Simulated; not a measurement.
# Be2SO3: one candidate of a structure search, part 3 of 3

Aim: relax a trial structure of Be2SO3 and see where it ends.

DFT PBE, scalar-relativistic, plane waves, PAW. The steps go on from the part before.

### Step 5. Full relaxation

The end of the coarse run is made exact in the group found at a tolerance of 0.06 Å and reduced to its primitive cell. The moments had died out, so spin is switched off.

Input file input.yaml:

```yaml
crystal:
  lattice:
    - [2.6380322211, 0.0, 0.0]
    - [-1.3190161106, 2.2846029195, 0.0]
    - [0.0, 0.0, 7.6787377985]
  atoms:
    - { symbol: Be, position: [0.3333333333, 0.6666666667, 0.1422540552] }
    - { symbol: Be, position: [0.6666666667, 0.3333333333, 0.8577459448] }
    - { symbol: S, position: [0.0, 0.0, 0.5] }
    - { symbol: O, position: [0.3333333333, 0.6666666667, 0.7396993734] }
    - { symbol: O, position: [0.6666666667, 0.3333333333, 0.2603006266] }
    - { symbol: O, position: [0.0, 0.0, 0.0] }
basis:
  ecutwfc: 420
kpoints:
  mp_grid: { grid: [18, 18, 6] }
hamiltonian:
  xc: pbe
scf:
  occupations: { method: gaussian, width: 0.1 }
output:
  forces: true
  stress: true
  eigenvalues: true
relax:
  adjacent_minimum: "off"
  f_tol: 0.01
  max_steps: 80
  cell: { stress_tol: 0.05 }
```

Started as:

```console
dft run input.yaml --threads 1 --pin off --max-ram 2560MiB --backend cpu --events-out ev --progress --plain --runs-dir out
```

The program printed:

```text
Warning: RAYON_NUM_THREADS=1 ignored (pool sized by the plan → 1); use --threads N
[... 10 set-up lines as earlier in the session ...]
Crystal: 6 atoms, lattice volume = 46.279 Å³
Basis set: ecut = 420 eV, 931 PW (Γ), exchange–correlation on 36×36×108 points (8 copies of the dense FFT grid, shifted against one another)
Bands: 20, of which v1, the nominal top of the filled ones, is band 14 counted from 1 (13 counted from 0)
[... 1 set-up line as earlier in the session ...]
Space group: P-3m1 (ITA 164), of the structure as read, at distance tolerance 3.6e-5 Å
k-points: 202 of 1944
[... 7 set-up lines as earlier in the session ...]
Initial density: superposition of atomic densities (neutral atoms: chi_scale 0, normalization atom), corrected by the library's trained network
[... 2 set-up lines as earlier in the session ...]
SCF iter   1: F=—  HF=-2788.699468 eV  |F-HF|=—  |Δ(HF+E_count)|=         —  Δρ=1.70e-2  dr2=3.32e-1  ethr=1.77e-3  ⟨swp⟩=6.1  Hψ=21871  notcnv=0
preconditioner: auto → none  [metal: Δε(μ)=0.011 eV  Ē_g=14.864 eV  σ=0.100 eV  W_gap=0.06  n_scr=6 (ndim 8)  ℏωp=28.9 eV  f_vac=0.000  D(μ)=1.28/eV (n_scr^D=4)  sad-step TF]
SCF iter   2: F=—  HF=-2788.690399 eV  |F-HF|=—  |Δ(HF+E_count)|=   9.07e-3  Δρ=1.27e-2  dr2=2.54e-1  ethr=1.19e-3  ⟨swp⟩=1.0  Hψ=5656  notcnv=0  defer=1
SCF iter   3: F=—  HF=-2788.665644 eV  |F-HF|=—  |Δ(HF+E_count)|=   2.48e-2  Δρ=3.92e-3  dr2=4.88e-3  ethr=9.07e-4  ⟨swp⟩=2.0  Hψ=4261  notcnv=0  defer=5
SCF iter   4: F=—  HF=-2788.664778 eV  |F-HF|=—  |Δ(HF+E_count)|=   8.67e-4  Δρ=1.33e-3  dr2=1.85e-3  ethr=1.74e-5  ⟨swp⟩=2.2  Hψ=6921  notcnv=0  defer=56
SCF iter   5: F=—  HF=-2788.664482 eV  |F-HF|=—  |Δ(HF+E_count)|=   2.96e-4  Δρ=4.35e-4  dr2=1.86e-4  ethr=6.61e-6  ⟨swp⟩=2.0  Hψ=5712  notcnv=0  defer=57
SCF iter   6: F=—  HF=-2788.664462 eV  |F-HF|=—  |Δ(HF+E_count)|=   2.04e-5  Δρ=9.60e-5  dr2=7.72e-6  ethr=6.65e-7  ⟨swp⟩=1.2  Hψ=4057  notcnv=0  defer=58
SCF iter   7: F=—  HF=-2788.664475 eV  |F-HF|=—  |Δ(HF+E_count)|=   1.32e-5  Δρ=1.32e-5  dr2=1.11e-7  ethr=2.76e-8  ⟨swp⟩=2.6  Hψ=6079  notcnv=0  defer=227
SCF iter   8: F=-2788.664475 eV  HF=-2788.664475 eV  |F-HF|=1.57e-10  |Δ(HF+E_count)|=   1.13e-8  Δρ=1.43e-6  dr2=7.32e-10  ethr=3.57e-10  ⟨swp⟩=8.8  Hψ=16616  notcnv=0
SCF 1 converged in 8 iterations: F = -2788.664475 eV  dr2 = 7.32e-10
relax step   1: F+E_penalty+E_count = -2788.66447488 eV  Δ(F+E_penalty+E_count) = +0.000e0 eV  max|allowed force component| = 1.098e-1 eV/Å  Δτ_max = 0.0000 Å  P = -0.078 GPa  Ω = 46.279 Å³  (8 SCF iters, dr2 threshold 1.00e-7 eV, accepted)
Crystal: 6 atoms, lattice volume = 46.223 Å³
Initial density: handed on by an earlier stage of this run
Initial wavefunctions: those handed on with the density
iter 1 solved again at ethr=2.26e-6 eV; its pass at ethr=3.10e-3 eV (dr2=6.32e-4 eV) is discarded
SCF iter   1: F=—  HF=-2788.665611 eV  |F-HF|=—  |Δ(HF+E_count)|=         —  Δρ=9.28e-4  dr2=6.28e-4  ethr=2.26e-6  ⟨swp⟩=1.0  Hψ=19178  notcnv=0
preconditioner: auto → none  [metal: Δε(μ)=0.002 eV  Ē_g=14.784 eV  σ=0.100 eV  W_gap=0.01  n_scr=6 (ndim 8)  ℏωp=28.9 eV  f_vac=0.000  D(μ)=1.24/eV (n_scr^D=4)]
SCF iter   2: F=—  HF=-2788.665538 eV  |F-HF|=—  |Δ(HF+E_count)|=   7.36e-5  Δρ=3.17e-4  dr2=1.17e-4  ethr=2.24e-6  ⟨swp⟩=1.0  Hψ=4040  notcnv=0
SCF iter   3: F=—  HF=-2788.665545 eV  |F-HF|=—  |Δ(HF+E_count)|=   7.03e-6  Δρ=8.55e-5  dr2=2.34e-6  ethr=4.17e-7  ⟨swp⟩=1.0  Hψ=4040  notcnv=0
iter 4 did not close the SCF: its close was put off for the readings that it lacked (scf_convergence_deferred on its scf_iter line)
SCF iter   4: F=-2788.665544 eV  HF=-2788.665544 eV  |F-HF|=1.27e-7  |Δ(HF+E_count)|=   4.67e-7  Δρ=2.82e-5  dr2=2.52e-7  ethr=8.35e-9  ⟨swp⟩=2.0  Hψ=6004  notcnv=0
iter 5 did not close the SCF: its close was put off for the readings that it lacked (scf_convergence_deferred on its scf_iter line)
SCF iter   5: F=-2788.665544 eV  HF=-2788.665544 eV  |F-HF|=7.25e-10  |Δ(HF+E_count)|=   1.13e-8  Δρ=4.18e-6  dr2=3.69e-9  ethr=9.00e-10  ⟨swp⟩=2.0  Hψ=6199  notcnv=0
SCF iter   6: F=-2788.665544 eV  HF=-2788.665544 eV  |F-HF|=6.64e-11  |Δ(HF+E_count)|=   2.21e-9  Δρ=5.60e-7  dr2=5.67e-11  ethr=1.32e-11  ⟨swp⟩=1.0  Hψ=11751  notcnv=0
SCF 2 converged in 6 iterations: F = -2788.665544 eV  dr2 = 5.67e-11
relax step   2: F+E_penalty+E_count = -2788.66554417 eV  Δ(F+E_penalty+E_count) = -1.069e-3 eV  max|allowed force component| = 7.908e-2 eV/Å  Δτ_max = 0.0046 Å  P = -0.005 GPa  Ω = 46.223 Å³  energy of the carried Pulay correction = +2.852e-4 eV  (6 SCF iters, dr2 threshold 6.00e-7 eV, accepted)
Crystal: 6 atoms, lattice volume = 46.136 Å³
iter 1 solved again at ethr=8.37e-6 eV; its pass at ethr=3.10e-3 eV (dr2=2.34e-3 eV) is discarded
SCF iter   1: F=—  HF=-2788.667211 eV  |F-HF|=—  |Δ(HF+E_count)|=         —  Δρ=2.13e-3  dr2=2.31e-3  ethr=8.37e-6  ⟨swp⟩=1.0  Hψ=19680  notcnv=0
preconditioner: auto → none  [metal: Δε(μ)=0.003 eV  Ē_g=14.811 eV  σ=0.100 eV  W_gap=0.01  n_scr=6 (ndim 8)  ℏωp=28.9 eV  f_vac=0.000  D(μ)=1.23/eV (n_scr^D=4)]
SCF iter   2: F=—  HF=-2788.666864 eV  |F-HF|=—  |Δ(HF+E_count)|=   3.47e-4  Δρ=6.58e-4  dr2=3.71e-4  ethr=8.26e-6  ⟨swp⟩=1.4  Hψ=4750  notcnv=0
SCF iter   3: F=—  HF=-2788.666861 eV  |F-HF|=—  |Δ(HF+E_count)|=   3.94e-6  Δρ=1.77e-4  dr2=1.07e-5  ethr=1.32e-6  ⟨swp⟩=1.0  Hψ=4040  notcnv=0
SCF iter   4: F=—  HF=-2788.666859 eV  |F-HF|=—  |Δ(HF+E_count)|=   1.54e-6  Δρ=5.82e-5  dr2=1.13e-6  ethr=3.83e-8  ⟨swp⟩=2.0  Hψ=5955  notcnv=0
iter 5 did not close the SCF: its close was put off for the readings that it lacked (scf_convergence_deferred on its scf_iter line)
SCF iter   5: F=-2788.666859 eV  HF=-2788.666859 eV  |F-HF|=2.25e-9  |Δ(HF+E_count)|=   7.09e-8  Δρ=8.18e-6  dr2=1.40e-8  ethr=4.04e-9  ⟨swp⟩=1.9  Hψ=5933  notcnv=0
SCF iter   6: F=-2788.666859 eV  HF=-2788.666859 eV  |F-HF|=3.01e-10  |Δ(HF+E_count)|=   6.35e-9  Δρ=1.36e-6  dr2=3.39e-10  ethr=5.00e-11  ⟨swp⟩=1.7  Hψ=13170  notcnv=0
SCF 3 converged in 6 iterations: F = -2788.666859 eV  dr2 = 3.39e-10
relax step   3: F+E_penalty+E_count = -2788.66685909 eV  Δ(F+E_penalty+E_count) = -1.315e-3 eV  max|allowed force component| = 2.318e-2 eV/Å  Δτ_max = 0.0080 Å  P = +0.014 GPa  Ω = 46.136 Å³  energy of the carried Pulay correction = +7.274e-4 eV  (6 SCF iters, dr2 threshold 3.91e-7 eV, accepted)
Crystal: 6 atoms, lattice volume = 46.154 Å³
iter 1 solved again at ethr=1.98e-7 eV; its pass at ethr=3.10e-3 eV (dr2=5.55e-5 eV) is discarded
SCF iter   1: F=—  HF=-2788.666790 eV  |F-HF|=—  |Δ(HF+E_count)|=         —  Δρ=3.23e-4  dr2=5.44e-5  ethr=1.98e-7  ⟨swp⟩=1.0  Hψ=19043  notcnv=0
preconditioner: auto → none  [metal: Δε(μ)=0.001 eV  Ē_g=14.795 eV  σ=0.100 eV  W_gap=0.01  n_scr=6 (ndim 8)  ℏωp=28.9 eV  f_vac=0.000  D(μ)=1.23/eV (n_scr^D=4)]
SCF iter   2: F=—  HF=-2788.666815 eV  |F-HF|=—  |Δ(HF+E_count)|=   2.44e-5  Δρ=9.76e-5  dr2=8.08e-6  ethr=1.94e-7  ⟨swp⟩=1.1  Hψ=4131  notcnv=0
SCF iter   3: F=—  HF=-2788.666813 eV  |F-HF|=—  |Δ(HF+E_count)|=   1.43e-6  Δρ=2.47e-5  dr2=2.28e-7  ethr=2.88e-8  ⟨swp⟩=1.0  Hψ=4040  notcnv=0
iter 4 did not close the SCF: its close was put off for the readings that it lacked (scf_convergence_deferred on its scf_iter line)
SCF iter   4: F=-2788.666813 eV  HF=-2788.666813 eV  |F-HF|=1.20e-8  |Δ(HF+E_count)|=   2.00e-8  Δρ=8.23e-6  dr2=2.61e-8  ethr=8.15e-10  ⟨swp⟩=2.0  Hψ=5940  notcnv=0
iter 5 did not close the SCF: its close was put off for the readings that it lacked (scf_convergence_deferred on its scf_iter line)
SCF iter   5: F=-2788.666813 eV  HF=-2788.666813 eV  |F-HF|=3.55e-11  |Δ(HF+E_count)|=   2.38e-9  Δρ=1.27e-6  dr2=3.61e-10  ethr=9.31e-11  ⟨swp⟩=2.2  Hψ=6164  notcnv=0
SCF iter   6: F=-2788.666813 eV  HF=-2788.666813 eV  |F-HF|=6.37e-12  |Δ(HF+E_count)|=  1.57e-10  Δρ=1.89e-7  dr2=5.64e-12  ethr=1.29e-12  ⟨swp⟩=1.1  Hψ=11444  notcnv=0
SCF 4 converged in 6 iterations: F = -2788.666813 eV  dr2 = 5.64e-12
relax step   4: F+E_penalty+E_count = -2788.66681322 eV  Δ(F+E_penalty+E_count) = +4.588e-5 eV  max|allowed force component| = 1.745e-3 eV/Å  Δτ_max = 0.0016 Å  P = -0.020 GPa  Ω = 46.154 Å³  energy of the carried Pulay correction = +6.375e-4 eV  (6 SCF iters, dr2 threshold 3.81e-8 eV, accepted)
Initial wavefunctions: pseudopotential atomic-orbital guess (no wavefunctions were taken with the density)
iter 1 solved again at ethr=1.11e-7 eV; its pass at ethr=3.10e-3 eV (dr2=3.11e-5 eV) is discarded
SCF iter   1: F=—  HF=-2788.666101 eV  |F-HF|=—  |Δ(HF+E_count)|=         —  Δρ=2.93e-5  dr2=6.79e-8  ethr=1.11e-7  ⟨swp⟩=3.1  Hψ=32755  notcnv=0
preconditioner: auto → none  [metal: Δε(μ)=0.001 eV  Ē_g=14.801 eV  σ=0.100 eV  W_gap=0.01  n_scr=6 (ndim 8)  ℏωp=28.9 eV  f_vac=0.000  D(μ)=1.23/eV (n_scr^D=4)]
SCF iter   2: F=—  HF=-2788.666131 eV  |F-HF|=—  |Δ(HF+E_count)|=   3.06e-5  Δρ=1.28e-5  dr2=1.49e-8  ethr=2.42e-10  ⟨swp⟩=2.0  Hψ=6866  notcnv=0
SCF iter   3: F=—  HF=-2788.666131 eV  |F-HF|=—  |Δ(HF+E_count)|=   1.92e-8  Δρ=4.05e-6  dr2=1.91e-9  ethr=5.33e-11  ⟨swp⟩=2.1  Hψ=5822  notcnv=0
iter 4 did not close the SCF: its close was put off for the readings that it lacked (scf_convergence_deferred on its scf_iter line)
SCF iter   4: F=-2788.666131 eV  HF=-2788.666131 eV  |F-HF|=8.00e-11  |Δ(HF+E_count)|=   1.80e-9  Δρ=6.95e-7  dr2=5.36e-11  ethr=6.82e-12  ⟨swp⟩=2.0  Hψ=6476  notcnv=0
iter 5 did not close the SCF: its close was put off for the readings that it lacked (scf_convergence_deferred on its scf_iter line)
SCF iter   5: F=-2788.666131 eV  HF=-2788.666131 eV  |F-HF|=3.64e-12  |Δ(HF+E_count)|=  8.37e-11  Δρ=1.84e-7  dr2=6.15e-12  ethr=1.00e-12  ⟨swp⟩=1.0  Hψ=4040  notcnv=0
SCF iter   6: F=-2788.666131 eV  HF=-2788.666131 eV  |F-HF|=0.00e0  |Δ(HF+E_count)|=  5.46e-12  Δρ=3.71e-8  dr2=5.41e-13  ethr=1.00e-12  ⟨swp⟩=2.0  Hψ=11728  notcnv=0
SCF 5 converged in 6 iterations: F = -2788.666131 eV  dr2 = 5.41e-13
relax step   5: F+E_penalty+E_count = -2788.66613138 eV  Δ(F+E_penalty+E_count) = +6.818e-4 eV  max|allowed force component| = 1.729e-3 eV/Å  Δτ_max = 0.0000 Å  P = -0.045 GPa  Ω = 46.154 Å³  stress off target by 5.96e-2 GPa  SCF on the basis re-selected at this cell (its energy is not comparable with the rows above)  (6 SCF iters)
basis re-selected at this cell: Δ(F+E_penalty+E_count) = +6.818e-4 eV, ΔP = -0.024 GPa vs the last step (what re-selecting the basis moved, of the pressure what is left beyond the Pulay correction that the steps carried, after the strain that the cell walked since its last selection, with what the two solves' SCF thresholds leave and, on support functions, any second-order correction that the steps lacked; it is no measure of the basis error at this ecutwfc). This SCF's stress stands 5.96e-2 GPa from its target on what of the cell is left free (relax.cell.stress_tol is 5.00e-2 GPa) and its largest allowed force component is 1.73e-3 eV/Å (relax.f_tol is 1.00e-2 eV/Å): not within both, so this SCF does not close the relaxation
Crystal: 6 atoms, lattice volume = 46.144 Å³
iter 1 solved again at ethr=2.15e-8 eV; its pass at ethr=3.10e-3 eV (dr2=6.03e-6 eV) is discarded
SCF iter   1: F=—  HF=-2788.666153 eV  |F-HF|=—  |Δ(HF+E_count)|=         —  Δρ=7.06e-5  dr2=5.92e-6  ethr=2.15e-8  ⟨swp⟩=1.0  Hψ=19054  notcnv=0
preconditioner: auto → none  [metal: Δε(μ)=0.002 eV  Ē_g=14.804 eV  σ=0.100 eV  W_gap=0.01  n_scr=6 (ndim 8)  ℏωp=28.9 eV  f_vac=0.000  D(μ)=1.23/eV (n_scr^D=4)]
SCF iter   2: F=—  HF=-2788.666184 eV  |F-HF|=—  |Δ(HF+E_count)|=   3.11e-5  Δρ=2.57e-5  dr2=8.45e-7  ethr=2.11e-8  ⟨swp⟩=1.0  Hψ=4040  notcnv=0
SCF iter   3: F=—  HF=-2788.666184 eV  |F-HF|=—  |Δ(HF+E_count)|=   8.02e-8  Δρ=3.99e-6  dr2=1.43e-8  ethr=3.02e-9  ⟨swp⟩=1.0  Hψ=4040  notcnv=0
iter 4 did not close the SCF: its close was put off for the readings that it lacked (scf_convergence_deferred on its scf_iter line)
SCF iter   4: F=-2788.666184 eV  HF=-2788.666184 eV  |F-HF|=4.96e-11  |Δ(HF+E_count)|=  5.31e-10  Δρ=9.71e-7  dr2=2.50e-10  ethr=5.10e-11  ⟨swp⟩=1.0  Hψ=4040  notcnv=0
iter 5 did not close the SCF: its close was put off for the readings that it lacked (scf_convergence_deferred on its scf_iter line)
SCF iter   5: F=-2788.666184 eV  HF=-2788.666184 eV  |F-HF|=6.37e-12  |Δ(HF+E_count)|=  8.19e-11  Δρ=2.82e-7  dr2=2.18e-11  ethr=1.00e-12  ⟨swp⟩=2.0  Hψ=6275  notcnv=0
SCF iter   6: F=-2788.666184 eV  HF=-2788.666184 eV  |F-HF|=9.09e-13  |Δ(HF+E_count)|=  3.18e-12  Δρ=6.77e-8  dr2=1.21e-12  ethr=1.00e-12  ⟨swp⟩=1.2  Hψ=8923  notcnv=0
SCF 6 converged in 6 iterations: F = -2788.666184 eV  dr2 = 1.21e-12
relax step   6: F+E_penalty+E_count = -2788.66618416 eV  Δ(F+E_penalty+E_count) = -5.278e-5 eV  max|allowed force component| = 3.316e-4 eV/Å  Δτ_max = 0.0002 Å  P = -0.005 GPa  Ω = 46.144 Å³  energy of the carried Pulay correction = +5.094e-5 eV  (6 SCF iters, dr2 threshold 8.89e-9 eV, accepted)
iter 1 solved again at ethr=1.15e-7 eV; its pass at ethr=3.10e-3 eV (dr2=3.22e-5 eV) is discarded
SCF iter   1: F=—  HF=-2788.666100 eV  |F-HF|=—  |Δ(HF+E_count)|=         —  Δρ=3.80e-6  dr2=2.61e-9  ethr=1.15e-7  ⟨swp⟩=3.1  Hψ=32740  notcnv=0
eigensolver tolerance schedule: the retry pair's looser diagonalisation over-reported the residual by 12310.66 of it (diagonalisation noise at 0.84 of the residual, at the tolerance the schedule requests for it); recorded, not acted on — ethr = c·dr2/N_el stays at c = 1.0e-1
preconditioner: auto → none  [metal: Δε(μ)=0.002 eV  Ē_g=14.803 eV  σ=0.100 eV  W_gap=0.01  n_scr=6 (ndim 8)  ℏωp=28.9 eV  f_vac=0.000  D(μ)=1.23/eV (n_scr^D=4)]
SCF iter   2: F=—  HF=-2788.666132 eV  |F-HF|=—  |Δ(HF+E_count)|=   3.16e-5  Δρ=2.12e-6  dr2=1.31e-9  ethr=9.34e-12  ⟨swp⟩=3.2  Hψ=9192  notcnv=0
SCF iter   3: F=—  HF=-2788.666132 eV  |F-HF|=—  |Δ(HF+E_count)|=  2.01e-10  Δρ=1.30e-6  dr2=3.27e-10  ethr=4.68e-12  ⟨swp⟩=2.0  Hψ=6001  notcnv=0
iter 4 did not close the SCF: its close was put off for the readings that it lacked (scf_convergence_deferred on its scf_iter line)
SCF iter   4: F=-2788.666132 eV  HF=-2788.666132 eV  |F-HF|=1.36e-12  |Δ(HF+E_count)|=  6.78e-11  Δρ=2.41e-7  dr2=1.38e-11  ethr=1.17e-12  ⟨swp⟩=3.0  Hψ=6367  notcnv=0
iter 5 did not close the SCF: its close was put off for the readings that it lacked (scf_convergence_deferred on its scf_iter line)
SCF iter   5: F=-2788.666132 eV  HF=-2788.666132 eV  |F-HF|=1.82e-12  |Δ(HF+E_count)|=  5.91e-12  Δρ=1.03e-7  dr2=3.38e-12  ethr=1.00e-12  ⟨swp⟩=1.0  Hψ=4040  notcnv=0
iter 6 did not close the SCF: its close was put off for the readings that it lacked (scf_convergence_deferred on its scf_iter line)
SCF iter   6: F=-2788.666132 eV  HF=-2788.666132 eV  |F-HF|=4.55e-13  |Δ(HF+E_count)|=  4.55e-13  Δρ=4.69e-8  dr2=6.16e-13  ethr=1.00e-12  ⟨swp⟩=1.0  Hψ=4040  notcnv=0
iter 7 did not close the SCF: its close was put off for the readings that it lacked (scf_convergence_deferred on its scf_iter line)
SCF iter   7: F=-2788.666132 eV  HF=-2788.666132 eV  |F-HF|=0.00e0  |Δ(HF+E_count)|=  1.36e-12  Δρ=2.57e-8  dr2=1.82e-13  ethr=1.00e-12  ⟨swp⟩=1.0  Hψ=4040  notcnv=0
SCF iter   8: F=-2788.666132 eV  HF=-2788.666132 eV  |F-HF|=4.55e-13  |Δ(HF+E_count)|=    0.00e0  Δρ=9.31e-9  dr2=2.20e-14  ethr=1.00e-12  ⟨swp⟩=1.0  Hψ=8888  notcnv=0
SCF 7 converged in 8 iterations: F = -2788.666132 eV  dr2 = 2.20e-14
relax step   7: F+E_penalty+E_count = -2788.66613176 eV  Δ(F+E_penalty+E_count) = +5.240e-5 eV  max|allowed force component| = 3.285e-4 eV/Å  Δτ_max = 0.0000 Å  P = -0.006 GPa  Ω = 46.144 Å³  stress off target by 1.44e-2 GPa  SCF on the basis re-selected at this cell (its energy is not comparable with the rows above)  (8 SCF iters)
basis re-selected at this cell: Δ(F+E_penalty+E_count) = +5.240e-5 eV, ΔP = -0.001 GPa vs the last step (what re-selecting the basis moved, of the pressure what is left beyond the Pulay correction that the steps carried, after the strain that the cell walked since its last selection, with what the two solves' SCF thresholds leave and, on support functions, any second-order correction that the steps lacked; it is no measure of the basis error at this ecutwfc). This SCF's stress stands 1.44e-2 GPa from its target on what of the cell is left free (relax.cell.stress_tol is 5.00e-2 GPa) and its largest allowed force component is 3.28e-4 eV/Å (relax.f_tol is 1.00e-2 eV/Å): within both
SCF converged after 8 iterations
Free energy (F): -2788.666132 eV
Harris-Foulkes:  -2788.666132 eV  (|F-HF|=4.55e-13)
Internal energy: -2788.659972 eV  (E = F + TS)
E sigma→0 (E₀):  -2788.663052 eV
Entropy (-TS):   -0.006160 eV (-1.027 meV/atom)
Fermi energy:    8.990548 eV
--- Per-component energies (eV) ---
  E_band       = 50.318292
  E_kinetic    = 671.844765
  E_local      = -942.984924  (includes V_loc(G=0)·N_el)
  E_nonlocal   = 182.635232
  E_hartree    = 331.878206
  E_xc         = -357.013724
  E_vxc        = -410.687710  (∫ρ·V_xc dr)
  E_paw        = -1192.721279  (= ΣΔE_a)
  E_vpaw       = -114.252801  (= ΣTr[D̂ρ^β])
  E_aug_tail   = 0.007317  (compensation charges beyond the density's cutoff)
  E_ewald      = -1482.305564
  E_smearing   = -0.006160  (= −TS)
  E_closure    = 0.000000  (closes the sum)
  Σ components = -2788.666132   (vs F -2788.666132, Δ=0.00e0)
--- Forces (eV/Å), atoms counted from 1 ---
  atom   1  Be    -0.00000000    -0.00000000     0.00032848
  atom   2  Be    -0.00000000     0.00000000    -0.00032848
  atom   3  S      0.00000000    -0.00000000     0.00000000
  atom   4  O      0.00000000     0.00000000    -0.00014544
  atom   5  O     -0.00000000    -0.00000000     0.00014544
  atom   6  O      0.00000000     0.00000000     0.00000000
  max |Σ_I F_I| component: 5.55e-17 eV/Å
--- Stress (GPa, compression-positive) ---
       -0.001417      -0.000000       0.000000
       -0.000000      -0.001417      -0.000000
        0.000000      -0.000000      -0.014390
  P = ⅓ Tr σ = -0.0057 GPa (-0.057 kbar)
--- Band table (eV; the first three rows and the last of 202) ---
  k-point 0: bands = ["-11.1824", "-9.9331", "-9.4966", "-6.0831", "1.7899", "5.8882", "6.8205", "8.0978", "8.0978", "8.2463", "8.2463", "8.4333", "8.4333", "11.0164", "12.4825", "12.4825", "16.9856", "17.7901", "20.2119", "21.3044"]
  k-point 1: bands = ["-11.1399", "-10.1656", "-9.2613", "-6.1521", "1.9662", "5.2219", "7.4605", "8.1015", "8.1015", "8.2397", "8.2397", "8.4360", "8.4360", "10.8663", "12.4818", "12.4818", "16.9937", "17.8345", "20.0806", "21.4245"]
  k-point 2: bands = ["-11.0171", "-10.4886", "-8.9621", "-6.2979", "2.4429", "4.2925", "8.1104", "8.1104", "8.2264", "8.2264", "8.2927", "8.4419", "8.4419", "10.4887", "12.4805", "12.4805", "17.0084", "17.9296", "19.8623", "21.5424"]
  k-point 201: bands = ["-8.0510", "-8.0510", "-8.0036", "-2.6541", "2.2357", "2.2357", "3.6095", "3.6106", "4.0411", "4.0411", "4.8379", "4.8379", "7.9677", "8.2075", "8.2075", "9.8292", "19.5955", "19.5955", "21.3352", "22.1660"]
--- Relaxed structure (5 steps of the walk, 5 accepted, 2 SCFs on fresh bases) ---
  F+E_penalty+E_count = -2788.66613176 eV   max|allowed force component| = 3.285e-4 eV/Å   (the final SCF, on the basis selected at the relaxed cell)
  cell:  # Å, volume = 46.1438 Å³
    - [2.6351090264225645, 2.8835523228643877e-11, 3.77513111370958e-33]
    - [-1.3175545132362545, 2.282071358609203, -3.1951976336814906e-33]
    - [1.0713977895861203e-32, -5.4928176875244525e-34, 7.673360741081292]
  atoms:
    - { symbol: Be, position: [0.33333333333333326, 0.6666666666666665, 0.14165387492818102] }
    - { symbol: Be, position: [0.6666666666666667, 0.33333333333333326, 0.8583461250718188] }
    - { symbol: S, position: [-1.5686099251825179e-34, -6.403026984877105e-35, 0.5] }
    - { symbol: O, position: [0.33333333333333326, 0.6666666666666665, 0.7381581293334544] }
    - { symbol: O, position: [0.6666666666666667, 0.33333333333333326, 0.2618418706665455] }
    - { symbol: O, position: [2.146062190042496e-34, -1.0135076999504664e-34, 3.7652096857109254e-20] }
```

Wall time 2.6 min (1 thread of Intel Xeon at 2.50GHz (Skylake/Cascade Lake), shared host); peak memory 0.47 GiB.

Relaxation path:

| step | energy from step 1 (eV/cell) | largest force component (eV/Å) | pressure (GPa) | volume (Å³) |
| --- | --- | --- | --- | --- |
| 1 | 0.0000 | 0.1098 | -0.08 | 46.28 |
| 2 | -0.0011 | 0.0791 | -0.01 | 46.22 |
| 3 | -0.0024 | 0.0232 | 0.01 | 46.14 |
| 4 | -0.0023 | 0.0017 | -0.02 | 46.15 |
| 5 | -0.0017 | 0.0017 | -0.04 | 46.15 |
| 6 | -0.0017 | 0.0003 | 0.00 | 46.14 |
| 7 | -0.0017 | 0.0003 | -0.01 | 46.14 |

Step 1 is the start. Steps 5, 7 each repeat the geometry before them on a plane-wave basis chosen anew, so the energy can jump there without any move.

|  | before | after | change |
| --- | --- | --- | --- |
| a (Å) | 2.638 | 2.635 | -0.1 % |
| b (Å) | 2.638 | 2.635 | -0.1 % |
| c (Å) | 7.679 | 7.673 | -0.1 % |
| volume (Å³/atom) | 7.71 | 7.69 | -0.3 % |
| shortest distance (Å) | 1.772 | 1.779 | +0.4 % |
| space group (0.01 Å) | P-3m1 | P-3m1 | same |

Forces and stress were held to the start's 12 operations: a distortion of lower symmetry was not tested.

### Step 6. Summary of results

This closing draws on all 3 parts. Changes of volume or cell count from the first structure of part 1.

| quantity | value |
| --- | --- |
| symmetry at the end (tolerance 0.05 Å) | space group P-3m1 (No. 164) |
| conventional cell | a = 2.635 Å, b = 2.635 Å, c = 7.673 Å, α = 90.00°, β = 90.00°, γ = 120.00° |
| volume | 7.69 Å³/atom |
| energy over the elements (uncorrected; H, N, O, F and Cl as molecules) | -1.03 eV/atom |
| gap on the mesh | none (metal) |

**Reading.** The space group P-3m1 (No. 164) is kept, and the volume per atom shrinks by 20.5 % from the first guess. It lies below the elements, which doesn't yet make it stable: competing phases were not computed in this session. No finished test with a distortion of lower symmetry is shown, so the end may be a saddle point. Some metallic runs here have no spin polarisation while others do; where cell and settings agree, the difference is what magnetism gains. Other magnetic orders were not searched.
